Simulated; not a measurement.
# Ge2P3: a trial structure relaxed, part 3 of 3

Where does Ge2P3 go from the start given, Ga3Ni2 type (P-3m1, No. 164)?

DFT PBE, scalar-relativistic, plane waves, PAW. Earlier steps stand in the parts before.

## 4. The relaxation

Input file input.yaml:

```yaml
crystal:
  lattice:
    - [4.1836055781, 0.0, 0.0]
    - [-2.0918027891, 3.6231087101, 0.0]
    - [0.0, 0.0, 6.9554387487]
  atoms:
    - { symbol: Ge, position: [0.3333333333, 0.6666666667, 0.1511211501] }
    - { symbol: Ge, position: [0.6666666667, 0.3333333333, 0.8488788499] }
    - { symbol: P, position: [0.0, 0.0, 0.0] }
    - { symbol: P, position: [0.3333333333, 0.6666666667, 0.500365406] }
    - { symbol: P, position: [0.6666666667, 0.3333333333, 0.499634594] }
basis:
  ecutwfc: 420
kpoints:
  mp_grid: { grid: [12, 12, 6] }
hamiltonian:
  xc: pbe
scf:
  occupations: { method: gaussian, width: 0.1 }
output:
  forces: true
  stress: true
  eigenvalues: true
relax:
  adjacent_minimum: "off"
  f_tol: 0.01
  max_steps: 80
  cell: { stress_tol: 0.05 }
```

Launch:

```console
$ dft run input.yaml --threads 1 --pin off --max-ram 2560MiB --backend cpu --events-out ev --progress --plain --runs-dir out
```

The log of the run:

```text
Warning: RAYON_NUM_THREADS=1 ignored (pool sized by the plan → 1); use --threads N
[... 9 set-up lines as earlier in the session ...]
Crystal: 5 atoms, lattice volume = 105.428 Å³
Basis set: ecut = 420 eV, 2033 PW (Γ), exchange–correlation on 60×60×96 points (8 copies of the dense FFT grid, shifted against one another)
Bands: 27, of which v1, the nominal top of the filled ones, is band 22 counted from 1 (21 counted from 0)
[... 1 set-up line as earlier in the session ...]
Space group: P-3m1 (ITA 164), of the structure as read, at distance tolerance 4.7e-5 Å
k-points: 100 of 864
[... 8 set-up lines as earlier in the session ...]
SCF iter   1: F=—  HF=-10855.360292 eV  |F-HF|=—  |Δ(HF+E_count)|=         —  Δρ=3.67e-3  dr2=2.96e-2  ethr=1.77e-3  ⟨swp⟩=7.5  Hψ=13302  notcnv=0
preconditioner: auto → Kerker (q_TF=auto, 2.350 Å⁻¹)  [metal: Δε(μ)=0.065 eV  Ē_g=8.146 eV  σ=0.100 eV  W_gap=0.33  n_scr=22 (ndim 8)  ℏωp=17.3 eV  f_vac=0.007  D(μ)=1.78/eV (n_scr^D=8)]
SCF iter   2: F=—  HF=-10855.353731 eV  |F-HF|=—  |Δ(HF+E_count)|=   6.56e-3  Δρ=2.11e-3  dr2=8.92e-3  ethr=6.89e-5  ⟨swp⟩=2.0  Hψ=4069  notcnv=0  defer=2
SCF iter   3: F=—  HF=-10855.352191 eV  |F-HF|=—  |Δ(HF+E_count)|=   1.54e-3  Δρ=7.62e-4  dr2=7.64e-4  ethr=2.07e-5  ⟨swp⟩=2.0  Hψ=4431  notcnv=0  defer=2
SCF iter   4: F=—  HF=-10855.351770 eV  |F-HF|=—  |Δ(HF+E_count)|=   4.21e-4  Δρ=3.44e-4  dr2=3.06e-4  ethr=1.78e-6  ⟨swp⟩=2.0  Hψ=4699  notcnv=0  defer=2
SCF iter   5: F=—  HF=-10855.351767 eV  |F-HF|=—  |Δ(HF+E_count)|=   3.26e-6  Δρ=1.45e-4  dr2=6.41e-5  ethr=7.12e-7  ⟨swp⟩=1.8  Hψ=3187  notcnv=0  defer=2
SCF iter   6: F=—  HF=-10855.351777 eV  |F-HF|=—  |Δ(HF+E_count)|=   1.04e-5  Δρ=4.84e-5  dr2=6.44e-6  ethr=1.49e-7  ⟨swp⟩=3.0  Hψ=5026  notcnv=0  defer=2
SCF iter   7: F=—  HF=-10855.351781 eV  |F-HF|=—  |Δ(HF+E_count)|=   4.47e-6  Δρ=1.37e-5  dr2=3.12e-7  ethr=1.50e-8  ⟨swp⟩=2.0  Hψ=3771  notcnv=0  defer=2
SCF iter   8: F=-10855.351782 eV  HF=-10855.351782 eV  |F-HF|=7.29e-10  |Δ(HF+E_count)|=   3.01e-7  Δρ=4.94e-6  dr2=2.45e-8  ethr=2.33e-10  ⟨swp⟩=9.9  Hψ=12852  notcnv=0
SCF 1 converged in 8 iterations: F = -10855.351782 eV  dr2 = 2.45e-8
relax step   1: F+E_penalty+E_count = -10855.35178176 eV  Δ(F+E_penalty+E_count) = +0.000e0 eV  max|allowed force component| = 1.436e-1 eV/Å  Δτ_max = 0.0000 Å  P = -0.367 GPa  Ω = 105.428 Å³  (8 SCF iters, dr2 threshold 1.00e-7 eV, accepted)
Basis set: ecut = 420 eV, 2045 PW (Γ), exchange–correlation on 60×60×96 points (8 copies of the dense FFT grid, shifted against one another)
[... 2 set-up lines as earlier in the session ...]
iter 1 solved again at ethr=4.60e-6 eV; its pass at ethr=3.10e-3 eV (dr2=1.98e-3 eV) is discarded
SCF iter   1: F=—  HF=-10855.363046 eV  |F-HF|=—  |Δ(HF+E_count)|=         —  Δρ=1.65e-3  dr2=2.08e-3  ethr=4.60e-6  ⟨swp⟩=3.0  Hψ=15516  notcnv=0
preconditioner: auto → Kerker (q_TF=auto, 2.350 Å⁻¹)  [metal: Δε(μ)=0.042 eV  Ē_g=8.163 eV  σ=0.100 eV  W_gap=0.23  n_scr=22 (ndim 8)  ℏωp=17.3 eV  f_vac=0.006  D(μ)=1.48/eV (n_scr^D=2)]
SCF iter   2: F=—  HF=-10855.362766 eV  |F-HF|=—  |Δ(HF+E_count)|=   2.80e-4  Δρ=9.86e-4  dr2=8.28e-4  ethr=4.60e-6  ⟨swp⟩=1.1  Hψ=2714  notcnv=0
SCF iter   3: F=—  HF=-10855.362597 eV  |F-HF|=—  |Δ(HF+E_count)|=   1.69e-4  Δρ=1.19e-4  dr2=3.89e-5  ethr=1.93e-6  ⟨swp⟩=2.0  Hψ=3606  notcnv=0
SCF iter   4: F=—  HF=-10855.362627 eV  |F-HF|=—  |Δ(HF+E_count)|=   3.03e-5  Δρ=4.24e-5  dr2=4.58e-6  ethr=9.04e-8  ⟨swp⟩=2.3  Hψ=3892  notcnv=0
SCF iter   5: F=—  HF=-10855.362629 eV  |F-HF|=—  |Δ(HF+E_count)|=   1.39e-6  Δρ=2.60e-5  dr2=9.69e-7  ethr=1.06e-8  ⟨swp⟩=2.0  Hψ=4931  notcnv=0
SCF iter   6: F=-10855.362628 eV  HF=-10855.362628 eV  |F-HF|=3.57e-8  |Δ(HF+E_count)|=   4.89e-7  Δρ=9.24e-6  dr2=2.09e-7  ethr=1.16e-9  ⟨swp⟩=7.0  Hψ=12574  notcnv=0
SCF 2 converged in 6 iterations: F = -10855.362628 eV  dr2 = 2.09e-7
relax step   2: F+E_penalty+E_count = -10855.36262815 eV  Δ(F+E_penalty+E_count) = -1.085e-2 eV  max|allowed force component| = 7.503e-2 eV/Å  Δτ_max = 0.0286 Å  P = -0.144 GPa  Ω = 105.428 Å³  energy of the carried Pulay correction = -2.595e-8 eV  (6 SCF iters, dr2 threshold 5.00e-7 eV, accepted)
Crystal: 5 atoms, lattice volume = 105.878 Å³
iter 1 solved again at ethr=3.91e-6 eV; its pass at ethr=3.10e-3 eV (dr2=1.68e-3 eV) is discarded
SCF iter   1: F=—  HF=-10855.367079 eV  |F-HF|=—  |Δ(HF+E_count)|=         —  Δρ=1.39e-3  dr2=1.70e-3  ethr=3.91e-6  ⟨swp⟩=2.1  Hψ=16873  notcnv=0
preconditioner: auto → Kerker (q_TF=auto, 2.348 Å⁻¹)  [metal: Δε(μ)=0.032 eV  Ē_g=8.167 eV  σ=0.100 eV  W_gap=0.18  n_scr=22 (ndim 8)  ℏωp=17.3 eV  f_vac=0.006  D(μ)=1.99/eV (n_scr^D=10)]
SCF iter   2: F=—  HF=-10855.366835 eV  |F-HF|=—  |Δ(HF+E_count)|=   2.45e-4  Δρ=8.40e-4  dr2=6.73e-4  ethr=3.91e-6  ⟨swp⟩=1.1  Hψ=2706  notcnv=0
SCF iter   3: F=—  HF=-10855.366692 eV  |F-HF|=—  |Δ(HF+E_count)|=   1.42e-4  Δρ=1.12e-4  dr2=2.85e-5  ethr=1.56e-6  ⟨swp⟩=2.0  Hψ=3582  notcnv=0
SCF iter   4: F=—  HF=-10855.366727 eV  |F-HF|=—  |Δ(HF+E_count)|=   3.54e-5  Δρ=5.38e-5  dr2=5.76e-6  ethr=6.62e-8  ⟨swp⟩=2.0  Hψ=4864  notcnv=0
SCF iter   5: F=—  HF=-10855.366728 eV  |F-HF|=—  |Δ(HF+E_count)|=   3.20e-7  Δρ=2.58e-5  dr2=1.22e-6  ethr=1.34e-8  ⟨swp⟩=2.0  Hψ=4844  notcnv=0
SCF iter   6: F=-10855.366728 eV  HF=-10855.366728 eV  |F-HF|=4.86e-8  |Δ(HF+E_count)|=   2.40e-7  Δρ=9.10e-6  dr2=2.15e-7  ethr=8.18e-10  ⟨swp⟩=7.2  Hψ=12652  notcnv=0
SCF 3 converged in 6 iterations: F = -10855.366728 eV  dr2 = 2.15e-7
relax step   3: F+E_penalty+E_count = -10855.36672807 eV  Δ(F+E_penalty+E_count) = -4.100e-3 eV  max|allowed force component| = 1.240e-2 eV/Å  Δτ_max = 0.0327 Å  P = -0.079 GPa  Ω = 105.878 Å³  energy of the carried Pulay correction = -6.312e-5 eV  (6 SCF iters, dr2 threshold 3.52e-7 eV, accepted)
Crystal: 5 atoms, lattice volume = 105.663 Å³
Basis set: ecut = 420 eV, 2027 PW (Γ), exchange–correlation on 60×60×96 points (8 copies of the dense FFT grid, shifted against one another)
iter 1 solved again at ethr=4.51e-7 eV; its pass at ethr=3.10e-3 eV (dr2=1.94e-4 eV) is discarded
SCF iter   1: F=—  HF=-10855.367589 eV  |F-HF|=—  |Δ(HF+E_count)|=         —  Δρ=4.49e-4  dr2=2.18e-4  ethr=4.51e-7  ⟨swp⟩=3.4  Hψ=15444  notcnv=0
preconditioner: auto → Kerker (q_TF=auto, 2.349 Å⁻¹)  [metal: Δε(μ)=0.015 eV  Ē_g=8.187 eV  σ=0.100 eV  W_gap=0.09  n_scr=22 (ndim 8)  ℏωp=17.3 eV  f_vac=0.005  D(μ)=2.10/eV (n_scr^D=10)]
SCF iter   2: F=—  HF=-10855.367564 eV  |F-HF|=—  |Δ(HF+E_count)|=   2.53e-5  Δρ=2.74e-4  dr2=8.91e-5  ethr=4.51e-7  ⟨swp⟩=1.0  Hψ=2703  notcnv=0
SCF iter   3: F=—  HF=-10855.367578 eV  |F-HF|=—  |Δ(HF+E_count)|=   1.42e-5  Δρ=5.14e-5  dr2=3.78e-6  ethr=2.07e-7  ⟨swp⟩=2.8  Hψ=4286  notcnv=0
SCF iter   4: F=—  HF=-10855.367575 eV  |F-HF|=—  |Δ(HF+E_count)|=   2.92e-6  Δρ=2.89e-5  dr2=1.23e-6  ethr=8.80e-9  ⟨swp⟩=2.0  Hψ=4855  notcnv=0
SCF iter   5: F=—  HF=-10855.367576 eV  |F-HF|=—  |Δ(HF+E_count)|=   4.62e-7  Δρ=6.89e-6  dr2=6.88e-8  ethr=2.86e-9  ⟨swp⟩=2.4  Hψ=3775  notcnv=0
SCF iter   6: F=-10855.367576 eV  HF=-10855.367576 eV  |F-HF|=6.09e-9  |Δ(HF+E_count)|=   7.50e-8  Δρ=1.75e-6  dr2=5.04e-9  ethr=1.60e-10  ⟨swp⟩=7.0  Hψ=11438  notcnv=0
SCF 4 converged in 6 iterations: F = -10855.367576 eV  dr2 = 5.04e-9
relax step   4: F+E_penalty+E_count = -10855.36757570 eV  Δ(F+E_penalty+E_count) = -8.476e-4 eV  max|allowed force component| = 4.139e-3 eV/Å  Δτ_max = 0.0094 Å  P = +0.137 GPa  Ω = 105.663 Å³  energy of the carried Pulay correction = -3.300e-5 eV  (6 SCF iters, dr2 threshold 6.86e-8 eV, accepted)
Crystal: 5 atoms, lattice volume = 106.063 Å³
iter 1 solved again at ethr=7.17e-7 eV; its pass at ethr=3.10e-3 eV (dr2=3.08e-4 eV) is discarded
SCF iter   1: F=—  HF=-10855.368028 eV  |F-HF|=—  |Δ(HF+E_count)|=         —  Δρ=5.96e-4  dr2=3.32e-4  ethr=7.17e-7  ⟨swp⟩=3.1  Hψ=15486  notcnv=0
preconditioner: auto → Kerker (q_TF=auto, 2.347 Å⁻¹)  [metal: Δε(μ)=0.037 eV  Ē_g=8.178 eV  σ=0.100 eV  W_gap=0.20  n_scr=22 (ndim 8)  ℏωp=17.3 eV  f_vac=0.005  D(μ)=2.06/eV (n_scr^D=10)]
SCF iter   2: F=—  HF=-10855.367983 eV  |F-HF|=—  |Δ(HF+E_count)|=   4.52e-5  Δρ=3.60e-4  dr2=1.31e-4  ethr=7.17e-7  ⟨swp⟩=1.2  Hψ=2723  notcnv=0
SCF iter   3: F=—  HF=-10855.367958 eV  |F-HF|=—  |Δ(HF+E_count)|=   2.49e-5  Δρ=5.65e-5  dr2=7.18e-6  ethr=3.05e-7  ⟨swp⟩=2.0  Hψ=3761  notcnv=0
SCF iter   4: F=—  HF=-10855.367985 eV  |F-HF|=—  |Δ(HF+E_count)|=   2.68e-5  Δρ=3.35e-5  dr2=2.86e-6  ethr=1.67e-8  ⟨swp⟩=2.0  Hψ=4967  notcnv=0
SCF iter   5: F=—  HF=-10855.367985 eV  |F-HF|=—  |Δ(HF+E_count)|=   2.89e-8  Δρ=1.34e-5  dr2=4.31e-7  ethr=6.65e-9  ⟨swp⟩=2.2  Hψ=4772  notcnv=0
SCF iter   6: F=-10855.367985 eV  HF=-10855.367985 eV  |F-HF|=1.11e-8  |Δ(HF+E_count)|=   1.92e-7  Δρ=4.19e-6  dr2=4.32e-8  ethr=2.49e-10  ⟨swp⟩=6.5  Hψ=11288  notcnv=0
SCF 5 converged in 6 iterations: F = -10855.367985 eV  dr2 = 4.32e-8
relax step   5: F+E_penalty+E_count = -10855.36798518 eV  Δ(F+E_penalty+E_count) = -4.095e-4 eV  max|allowed force component| = 2.250e-2 eV/Å  Δτ_max = 0.0153 Å  P = +0.063 GPa  Ω = 106.063 Å³  energy of the carried Pulay correction = -8.897e-5 eV  (6 SCF iters, dr2 threshold 1.07e-7 eV, accepted)
Crystal: 5 atoms, lattice volume = 106.304 Å³
iter 1 solved again at ethr=4.35e-7 eV; its pass at ethr=3.10e-3 eV (dr2=1.87e-4 eV) is discarded
SCF iter   1: F=—  HF=-10855.368001 eV  |F-HF|=—  |Δ(HF+E_count)|=         —  Δρ=3.11e-4  dr2=1.83e-4  ethr=4.35e-7  ⟨swp⟩=3.0  Hψ=14943  notcnv=0
preconditioner: auto → Kerker (q_TF=auto, 2.346 Å⁻¹)  [metal: Δε(μ)=0.002 eV  Ē_g=8.169 eV  σ=0.100 eV  W_gap=0.01  n_scr=22 (ndim 8)  ℏωp=17.3 eV  f_vac=0.005  D(μ)=2.11/eV (n_scr^D=10)]
SCF iter   2: F=—  HF=-10855.367985 eV  |F-HF|=—  |Δ(HF+E_count)|=   1.64e-5  Δρ=1.84e-4  dr2=7.08e-5  ethr=4.27e-7  ⟨swp⟩=1.0  Hψ=2700  notcnv=0
SCF iter   3: F=—  HF=-10855.368000 eV  |F-HF|=—  |Δ(HF+E_count)|=   1.55e-5  Δρ=2.69e-5  dr2=2.08e-6  ethr=1.65e-7  ⟨swp⟩=1.9  Hψ=3004  notcnv=0
SCF iter   4: F=—  HF=-10855.368000 eV  |F-HF|=—  |Δ(HF+E_count)|=   2.00e-7  Δρ=1.08e-5  dr2=1.88e-7  ethr=4.84e-9  ⟨swp⟩=2.7  Hψ=3988  notcnv=0
SCF iter   5: F=-10855.368000 eV  HF=-10855.368000 eV  |F-HF|=5.76e-8  |Δ(HF+E_count)|=   5.93e-8  Δρ=5.36e-6  dr2=4.10e-8  ethr=1.51e-10  ⟨swp⟩=7.0  Hψ=12510  notcnv=0
SCF 6 converged in 5 iterations: F = -10855.368000 eV  dr2 = 4.10e-8
relax step   6: F+E_penalty+E_count = -10855.36800021 eV  Δ(F+E_penalty+E_count) = -1.503e-5 eV  max|allowed force component| = 1.469e-2 eV/Å  Δτ_max = 0.0040 Å  P = -0.079 GPa  Ω = 106.304 Å³  energy of the carried Pulay correction = -1.225e-4 eV  (5 SCF iters, dr2 threshold 6.49e-8 eV, accepted)
Crystal: 5 atoms, lattice volume = 106.192 Å³
iter 1 solved again at ethr=8.39e-8 eV; its pass at ethr=3.10e-3 eV (dr2=3.61e-5 eV) is discarded
SCF iter   1: F=—  HF=-10855.368053 eV  |F-HF|=—  |Δ(HF+E_count)|=         —  Δρ=1.88e-4  dr2=3.63e-5  ethr=8.39e-8  ⟨swp⟩=3.1  Hψ=15351  notcnv=0
preconditioner: auto → Kerker (q_TF=auto, 2.347 Å⁻¹)  [metal: Δε(μ)=0.015 eV  Ē_g=8.176 eV  σ=0.100 eV  W_gap=0.09  n_scr=22 (ndim 8)  ℏωp=17.3 eV  f_vac=0.005  D(μ)=2.04/eV (n_scr^D=10)]
SCF iter   2: F=—  HF=-10855.368078 eV  |F-HF|=—  |Δ(HF+E_count)|=   2.54e-5  Δρ=1.14e-4  dr2=1.51e-5  ethr=8.39e-8  ⟨swp⟩=1.0  Hψ=2700  notcnv=0
SCF iter   3: F=—  HF=-10855.368073 eV  |F-HF|=—  |Δ(HF+E_count)|=   5.60e-6  Δρ=1.54e-5  dr2=4.24e-7  ethr=3.50e-8  ⟨swp⟩=2.3  Hψ=3406  notcnv=0
SCF iter   4: F=—  HF=-10855.368073 eV  |F-HF|=—  |Δ(HF+E_count)|=   1.02e-7  Δρ=5.16e-6  dr2=3.49e-8  ethr=9.86e-10  ⟨swp⟩=2.0  Hψ=4791  notcnv=0
SCF iter   5: F=-10855.368073 eV  HF=-10855.368073 eV  |F-HF|=1.18e-9  |Δ(HF+E_count)|=   1.05e-9  Δρ=2.71e-6  dr2=7.42e-9  ethr=7.19e-11  ⟨swp⟩=6.2  Hψ=11840  notcnv=0
SCF 7 converged in 5 iterations: F = -10855.368073 eV  dr2 = 7.42e-9
relax step   7: F+E_penalty+E_count = -10855.36807297 eV  Δ(F+E_penalty+E_count) = -7.276e-5 eV  max|allowed force component| = 3.228e-3 eV/Å  Δτ_max = 0.0036 Å  P = +0.007 GPa  Ω = 106.192 Å³  energy of the carried Pulay correction = -1.069e-4 eV  (5 SCF iters, dr2 threshold 3.09e-8 eV, accepted)
Initial wavefunctions: pseudopotential atomic-orbital guess (no wavefunctions were taken with the density)
iter 1 solved again at ethr=1.66e-7 eV; its pass at ethr=3.10e-3 eV (dr2=7.14e-5 eV) is discarded
SCF iter   1: F=—  HF=-10855.361894 eV  |F-HF|=—  |Δ(HF+E_count)|=         —  Δρ=6.54e-4  dr2=1.14e-5  ethr=1.66e-7  ⟨swp⟩=4.5  Hψ=21013  notcnv=0
preconditioner: auto → Kerker (q_TF=auto, 2.347 Å⁻¹)  [metal: Δε(μ)=0.014 eV  Ē_g=8.176 eV  σ=0.100 eV  W_gap=0.08  n_scr=22 (ndim 8)  ℏωp=17.3 eV  f_vac=0.006  D(μ)=2.05/eV (n_scr^D=10)]
SCF iter   2: F=—  HF=-10855.366774 eV  |F-HF|=—  |Δ(HF+E_count)|=   4.88e-3  Δρ=3.31e-4  dr2=2.49e-6  ethr=2.65e-8  ⟨swp⟩=2.1  Hψ=3914  notcnv=0
SCF iter   3: F=—  HF=-10855.368341 eV  |F-HF|=—  |Δ(HF+E_count)|=   1.57e-3  Δρ=2.92e-5  dr2=4.62e-8  ethr=5.78e-9  ⟨swp⟩=2.1  Hψ=3814  notcnv=0
SCF iter   4: F=—  HF=-10855.368353 eV  |F-HF|=—  |Δ(HF+E_count)|=   1.20e-5  Δρ=2.01e-6  dr2=8.18e-9  ethr=1.07e-10  ⟨swp⟩=3.0  Hψ=5442  notcnv=0
SCF iter   5: F=—  HF=-10855.368353 eV  |F-HF|=—  |Δ(HF+E_count)|=   1.16e-8  Δρ=1.21e-6  dr2=3.34e-9  ethr=1.90e-11  ⟨swp⟩=2.0  Hψ=4425  notcnv=0
SCF iter   6: F=—  HF=-10855.368353 eV  |F-HF|=—  |Δ(HF+E_count)|=  4.04e-10  Δρ=5.80e-7  dr2=8.90e-10  ethr=7.78e-12  ⟨swp⟩=2.2  Hψ=4769  notcnv=0
SCF iter   7: F=—  HF=-10855.368353 eV  |F-HF|=—  |Δ(HF+E_count)|=  5.68e-10  Δρ=1.70e-7  dr2=6.45e-11  ethr=2.07e-12  ⟨swp⟩=2.0  Hψ=3880  notcnv=0
SCF iter   8: F=-10855.368353 eV  HF=-10855.368353 eV  |F-HF|=3.64e-12  |Δ(HF+E_count)|=  3.64e-12  Δρ=9.91e-8  dr2=2.34e-11  ethr=1.00e-12  ⟨swp⟩=6.5  Hψ=10636  notcnv=0
SCF 8 converged in 8 iterations: F = -10855.368353 eV  dr2 = 2.34e-11
relax step   8: F+E_penalty+E_count = -10855.36835293 eV  Δ(F+E_penalty+E_count) = -2.800e-4 eV  max|allowed force component| = 3.051e-3 eV/Å  Δτ_max = 0.0000 Å  P = +0.013 GPa  Ω = 106.192 Å³  stress off target by 2.26e-2 GPa  SCF on the basis re-selected at this cell (its energy is not comparable with the rows above)  (8 SCF iters)
basis re-selected at this cell: Δ(F+E_penalty+E_count) = -2.800e-4 eV, ΔP = +0.006 GPa vs the last step (what re-selecting the basis moved, of the pressure what is left beyond the Pulay correction that the steps carried, after the strain that the cell walked since its last selection, with what the two solves' SCF thresholds leave and, on support functions, any second-order correction that the steps lacked; it is no measure of the basis error at this ecutwfc). This SCF's stress stands 2.26e-2 GPa from its target on what of the cell is left free (relax.cell.stress_tol is 5.00e-2 GPa) and its largest allowed force component is 3.05e-3 eV/Å (relax.f_tol is 1.00e-2 eV/Å): within both
SCF converged after 8 iterations
Free energy (F): -10855.368353 eV
Harris-Foulkes:  -10855.368353 eV  (|F-HF|=3.64e-12)
Internal energy: -10855.358125 eV  (E = F + TS)
E sigma→0 (E₀):  -10855.363239 eV
Entropy (-TS):   -0.010228 eV (-2.046 meV/atom)
Fermi energy:    7.645192 eV
--- Per-component energies (eV) ---
  E_band       = -307.242326
  E_kinetic    = 426.370369
  E_local      = -5722.879091  (includes V_loc(G=0)·N_el)
  E_nonlocal   = 932.882779
  E_hartree    = 2500.229983
  E_xc         = -332.846428
  E_vxc        = -307.668126  (∫ρ·V_xc dr)
  E_paw        = -5741.148173  (= ΣΔE_a)
  E_vpaw       = -636.408675  (= ΣTr[D̂ρ^β])
  E_aug_tail   = 0.000575  (compensation charges beyond the density's cutoff)
  E_ewald      = -2917.968139
  E_smearing   = -0.010228  (= −TS)
  E_closure    = 0.000000  (closes the sum)
  Σ components = -10855.368353   (vs F -10855.368353, Δ=0.00e0)
--- Forces (eV/Å), atoms counted from 1 ---
  atom   1  Ge    -0.00000000    -0.00000000     0.00067617
  atom   2  Ge     0.00000000     0.00000000    -0.00067617
  atom   3  P     -0.00000000     0.00000000     0.00000000
  atom   4  P      0.00000000     0.00000000     0.00305075
  atom   5  P     -0.00000000    -0.00000000    -0.00305075
  max |Σ_I F_I| component: 1.39e-17 eV/Å
--- Stress (GPa, compression-positive) ---
        0.008434       0.000000      -0.000000
        0.000000       0.008434       0.000000
        0.000000       0.000000       0.022568
  P = ⅓ Tr σ = 0.0131 GPa (0.131 kbar)
--- Band table (eV; the first three rows and the last of 100) ---
  k-point 0: bands = ["-17.2458", "-17.2458", "-17.2402", "-17.2402", "-17.2199", "-17.2173", "-17.2173", "-17.2052", "-17.1913", "-17.1913", "-6.4633", "-5.0650", "-1.6350", "2.4739", "2.9854", "3.4757", "3.4757", "4.6961", "4.9469", "4.9469", "6.7520", "7.5190", "7.5190", "8.2158", "8.3063", "8.3063", "10.3229"]
  k-point 1: bands = ["-17.2458", "-17.2458", "-17.2402", "-17.2402", "-17.2201", "-17.2173", "-17.2173", "-17.2050", "-17.1913", "-17.1913", "-6.4171", "-5.1823", "-1.3894", "1.9945", "3.0701", "3.4772", "3.4772", "4.8204", "4.9667", "4.9667", "6.8674", "7.3737", "7.3737", "8.2970", "8.3890", "8.3890", "10.4785"]
  k-point 2: bands = ["-17.2458", "-17.2458", "-17.2402", "-17.2402", "-17.2204", "-17.2172", "-17.2172", "-17.2047", "-17.1913", "-17.1913", "-6.2992", "-5.4265", "-0.7508", "1.0881", "3.1199", "3.4801", "3.4801", "4.9821", "5.0089", "5.0089", "6.9842", "7.1447", "7.1447", "8.4874", "8.4874", "8.6773", "10.7926"]
  k-point 99: bands = ["-17.2464", "-17.2370", "-17.2370", "-17.2305", "-17.2297", "-17.2126", "-17.2126", "-17.2060", "-17.2060", "-17.1902", "-3.8743", "-3.8743", "-3.1331", "-1.1511", "-1.1511", "1.4346", "3.7871", "3.7871", "4.6985", "5.8278", "5.8278", "8.7887", "9.1053", "9.1053", "10.8040", "10.8040", "12.1032"]
--- Relaxed structure (7 steps of the walk, 7 accepted, 1 SCFs on fresh bases) ---
  F+E_penalty+E_count = -10855.36835293 eV   max|allowed force component| = 3.051e-3 eV/Å   (the final SCF, on the basis selected at the relaxed cell)
  cell:  # Å, volume = 106.1920 Å³
    - [4.136898044393877, 2.8545217575739048e-11, 1.0165587234924104e-17]
    - [-2.06844902222166, 3.5826587992969903, -7.62419042618801e-18]
    - [1.6900761325792714e-17, -4.878829550341944e-18, 7.164925964409617]
  atoms:
    - { symbol: Ge, position: [0.3333333333333333, 0.6666666666666667, 0.1474608852504941] }
    - { symbol: Ge, position: [0.6666666666666667, 0.33333333333333337, 0.852539114749506] }
    - { symbol: P, position: [7.982257600088042e-34, -7.309064909948613e-35, -4.988106541233029e-20] }
    - { symbol: P, position: [0.3333333333333333, 0.6666666666666667, 0.4879811510185366] }
    - { symbol: P, position: [0.6666666666666667, 0.33333333333333337, 0.5120188489814633] }
```

Wall time 2.2 min (1 thread of Arm Neoverse V2, shared host); peak memory 0.51 GiB.

Relaxation path:

```csv
step,E - E(step 1) (eV/cell),largest force component (eV/Å),pressure (GPa),volume (Å³)
1,0.0000,0.1436,-0.37,105.43
2,-0.0108,0.0750,-0.14,105.43
3,-0.0149,0.0124,-0.08,105.88
4,-0.0158,0.0041,0.14,105.66
5,-0.0162,0.0225,0.06,106.06
6,-0.0162,0.0147,-0.08,106.30
7,-0.0163,0.0032,0.01,106.19
8,-0.0166,0.0031,0.01,106.19
```

Step 1 is the start. Step 8 repeats the geometry before it on a plane-wave basis chosen anew for that cell, so its energy need not be comparable with the rows above.

|  | before | after | change |
| --- | --- | --- | --- |
| a (Å) | 4.184 | 4.137 | -1.1 % |
| b (Å) | 4.184 | 4.137 | -1.1 % |
| c (Å) | 6.955 | 7.165 | +3.0 % |
| volume (Å³/atom) | 21.09 | 21.24 | +0.7 % |
| shortest distance (Å) | 2.415 | 2.395 | -0.9 % |
| space group (0.01 Å) | P-3m1 | P-3m1 | same |

The run keeps the 12 symmetry operations of the start, so it could not have lowered the symmetry.

## 5. Results

The summary covers parts 1 to 3. Changes of volume or cell count from the first structure of part 1.

Formation energies count from the elements, computed with the same settings in runs not shown here.

| quantity | value |
| --- | --- |
| cell | a = 4.137 Å, b = 4.137 Å, c = 7.165 Å, α = 90.00°, β = 90.00°, γ = 120.00° |
| space group | P-3m1 (No. 164) |
| volume | 21.24 Å³/atom |
| gap on the mesh | none (metal) |
| formation energy from the elements | +0.324 eV/atom |

What this shows: The space group stayed P-3m1, and from the first guess the volume went from 16.74 to 21.24 Å³/atom. The formation energy of +0.32 eV/atom is positive, so the elements lie lower than this structure; another structure of the compound can lie lower.
